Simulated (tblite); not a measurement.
# GFN2-xTB run of C2H5BClF (SMILES CB(F)CCl)

Aim: the electrostatic solvation energy at fixed shape (ddCOSMO, ε = 32.7) of C2H5BClF at GFN2-xTB, from 2 runs. The job is set up through a Python script.

The results are computed with tblite 0.8.0.

2 further runs of the same task are left out: 2 set aside as unsound or not needed.

**1. Starting point**

C2H5BClF has 10 atoms, charge 0, and is taken as a singlet. SMILES: `CB(F)CCl`. The shape is that of a GFN2-xTB optimisation. This is one conformer, not always the lowest.

Bond lengths: C1–B2 1.569 Å, B2–F3 1.323 Å, B2–C4 1.590 Å, C4–Cl5 1.787 Å, C1–H6 1.090 Å, C1–H7 1.087 Å, C1–H8 1.086 Å, C4–H9 1.092 Å, C4–H10 1.092 Å. Some angles: C1–B2–F3 119.7°, C1–B2–C4 125.6°, F3–B2–C4 114.7°, B2–C4–Cl5 114.9°, B2–C1–H6 109.2°, B2–C1–H7 112.3°, B2–C1–H8 112.9°, B2–C4–H9 110.8°, B2–C4–H10 111.1°, Cl5–C4–H9 106.3°.

**2. A calculation of the kind “dissociation” at GFN2-xTB**

Contents of job.py:

```python
"""GFN2-xTB bond snapping energies"""
import json
import numpy as np
from tblite.interface import Calculator
from tblite.interface import symbols_to_numbers

geometry = """
C     -1.059120    -0.929960     0.134810
B      0.402560    -0.379280     0.282290
F      1.314700    -1.102930     0.910670
C      0.920710     1.027890    -0.247650
Cl    -0.325690     2.041650    -1.029960
H     -1.646350    -0.627550     1.002230
H     -1.088740    -2.016030     0.103260
H     -1.572640    -0.535610    -0.737170
H      1.716530     0.896760    -0.983950
H      1.338040     1.625060     0.565460
"""
lines = [l.split() for l in geometry.strip().splitlines()]
symbols = [l[0] for l in lines]
numbers = np.array(symbols_to_numbers(symbols))
positions = np.array([l[1:4] for l in lines], float) / 0.5291772

def run(atoms, charge, uhf):
    tb = Calculator("GFN2-xTB", numbers[atoms], positions[atoms], charge=charge, uhf=uhf)
    tb.set("verbosity", 0)
    return tb.singlepoint()

sp = run(list(range(len(numbers))), 0, 0)
a, b = [0, 1, 2, 3, 4, 5, 7, 8, 9], [6]  # atoms on either side of the bond
channels = [[0, 1, 0, 1], [1, 0, -1, 0]]  # charge and unpaired electrons of a, then of b
print(f"whole molecule: E = {sp.get('energy'):.8f} Eh")
print("fragment a:", " ".join(symbols[i] for i in a), "  fragment b:", " ".join(symbols[i] for i in b))
de = []
for qa, na, qb, nb in channels:
    ea, eb = run(a, qa, na).get("energy"), run(b, qb, nb).get("energy")
    de.append(float(ea + eb - sp.get("energy")))
    print(f"a({qa:+d}, {na}) + b({qb:+d}, {nb}): E(a) = {ea:.6f}, E(b) = {eb:.6f} Eh, snapping energy {de[-1] * 2625.4996:.3f} kJ/mol")
out = {k: np.asarray(sp.get(k)).tolist() for k in ("energy", "gradient", "charges", "dipole", "orbital-energies", "orbital-occupations")}
out.update(symbols=symbols, positions=(positions * 0.529177210903).tolist(), snap=de)
json.dump(out, open("results.json", "w"))
```

The run is started by

```sh
$ python job.py
```

What it wrote:

```text
whole molecule: E = -17.38437299 Eh
fragment a: C B F C Cl H H H H   fragment b: H
a(+0, 1) + b(+0, 1): E(a) = -16.773724, E(b) = -0.393483 Eh, snapping energy 570.169 kJ/mol
a(+1, 0) + b(-1, 0): E(a) = -16.274977, E(b) = -0.610747 Eh, snapping energy 1309.205 kJ/mol
```

Run time: 0.28 s. Hardware: 1 thread of Intel Xeon at 2.50GHz (Skylake/Cascade Lake), shared host.

**3. A calculation of the kind “dissociation” at GFN2-xTB (ddCOSMO ε = 32.7)**

Contents of molecule.sdf:

```

     RDKit          3D

 10  9  0  0  0  0  0  0  0  0999 V2000
   -1.0591   -0.9300    0.1348 C   0  0  0  0  0  0  0  0  0  0  0  0
    0.4026   -0.3793    0.2823 B   0  0  0  0  0  0  0  0  0  0  0  0
    1.3147   -1.1029    0.9107 F   0  0  0  0  0  0  0  0  0  0  0  0
    0.9207    1.0279   -0.2476 C   0  0  0  0  0  0  0  0  0  0  0  0
   -0.3257    2.0417   -1.0300 Cl  0  0  0  0  0  0  0  0  0  0  0  0
   -1.6464   -0.6276    1.0022 H   0  0  0  0  0  0  0  0  0  0  0  0
   -1.0887   -2.0160    0.1033 H   0  0  0  0  0  0  0  0  0  0  0  0
   -1.5726   -0.5356   -0.7372 H   0  0  0  0  0  0  0  0  0  0  0  0
    1.7165    0.8968   -0.9840 H   0  0  0  0  0  0  0  0  0  0  0  0
    1.3380    1.6251    0.5655 H   0  0  0  0  0  0  0  0  0  0  0  0
  2  1  1  0
  3  2  1  0
  4  2  1  0
  5  4  1  0
  6  1  1  0
  7  1  1  0
  8  1  1  0
  9  4  1  0
 10  4  1  0
M  END
$$$$
```

Contents of script.py:

```python
"""GFN2-xTB bond snapping energies"""
import json
import numpy as np
from tblite.interface import Calculator
from rdkit import Chem

mol = Chem.MolFromMolFile("molecule.sdf", removeHs=False, sanitize=False)
symbols = [a.GetSymbol() for a in mol.GetAtoms()]
numbers = np.array([a.GetAtomicNum() for a in mol.GetAtoms()])
positions = mol.GetConformer().GetPositions() / 0.529177210903

def run(atoms, charge, uhf):
    xtb = Calculator("GFN2-xTB", numbers[atoms], positions[atoms], charge=charge, uhf=uhf)
    xtb.set("verbosity", 0)
    xtb.add("ddX-solvation", 32.7, "cosmo")
    return xtb.singlepoint()

wfn = run(list(range(len(numbers))), 0, 0)
a, b = [0, 1, 2, 3, 5, 6, 7, 8, 9], [4]  # atoms on either side of the bond
channels = [[0, 1, 0, 1], [1, 0, -1, 0], [-1, 0, 1, 0]]  # charge and unpaired electrons of a, then of b
print(f"whole molecule: E = {wfn.get('energy'):.8f} Eh")
print("fragment a:", " ".join(symbols[i] for i in a), "  fragment b:", " ".join(symbols[i] for i in b))
de = []
for qa, na, qb, nb in channels:
    ea, eb = run(a, qa, na).get("energy"), run(b, qb, nb).get("energy")
    de.append(float(ea + eb - wfn.get("energy")))
    print(f"a({qa:+d}, {na}) + b({qb:+d}, {nb}): E(a) = {ea:.6f}, E(b) = {eb:.6f} Eh, snapping energy {de[-1] * 2625.4996:.3f} kJ/mol")
out = {k: np.asarray(wfn.get(k)).tolist() for k in ("energy", "gradient", "charges", "dipole", "orbital-energies", "orbital-occupations")}
out.update(symbols=symbols, positions=(positions * 0.529177210903).tolist(), snap=de)
json.dump(out, open("results.json", "w"))
```

The run is started by

```sh
$ python script.py
```

What it wrote:

```text
whole molecule: E = -17.38844275 Eh
fragment a: C B F C H H H H H   fragment b: Cl
a(+0, 1) + b(+0, 1): E(a) = -12.734132, E(b) = -4.482525 Eh, snapping energy 451.023 kJ/mol
a(+1, 0) + b(-1, 0): E(a) = -12.323354, E(b) = -4.908370 Eh, snapping energy 411.464 kJ/mol
a(-1, 0) + b(+1, 0): E(a) = -13.002260, E(b) = -3.930645 Eh, snapping energy 1196.014 kJ/mol
```

Run time: 2.6 s. Hardware: 1 thread of Intel Xeon at 2.50GHz (Skylake/Cascade Lake), shared host.

**4. What came out**

At GFN2-xTB:

```
                                        quantity         value
                         gas phase: total energy  -17.38437 Eh
                        gas phase: dipole moment        0.94 D
                          gas phase: HOMO energy     -11.06 eV
                          gas phase: LUMO energy      -6.67 eV
                        gas phase: HOMO–LUMO gap       4.39 eV
             gas phase: largest force on an atom    0.015 eV/Å
                 ddCOSMO, ε = 32.7: total energy  -17.38844 Eh
                ddCOSMO, ε = 32.7: dipole moment        1.03 D
                  ddCOSMO, ε = 32.7: HOMO energy     -11.10 eV
                  ddCOSMO, ε = 32.7: LUMO energy      -6.47 eV
                ddCOSMO, ε = 32.7: HOMO–LUMO gap       4.63 eV
     ddCOSMO, ε = 32.7: largest force on an atom    0.261 eV/Å
energy change from gas to solvent at fixed shape     -0.111 eV
```

What this shows: The solvent model (ddCOSMO, ε = 32.7) lowers the energy by 0.11 eV (−10.7 kJ/mol) at the same shape. It holds the electrostatic part alone, without cavity or dispersion terms. The largest force (ddCOSMO, ε = 32.7) is 0.26 eV/Å: the shape isn't a stationary point for this species at this level.
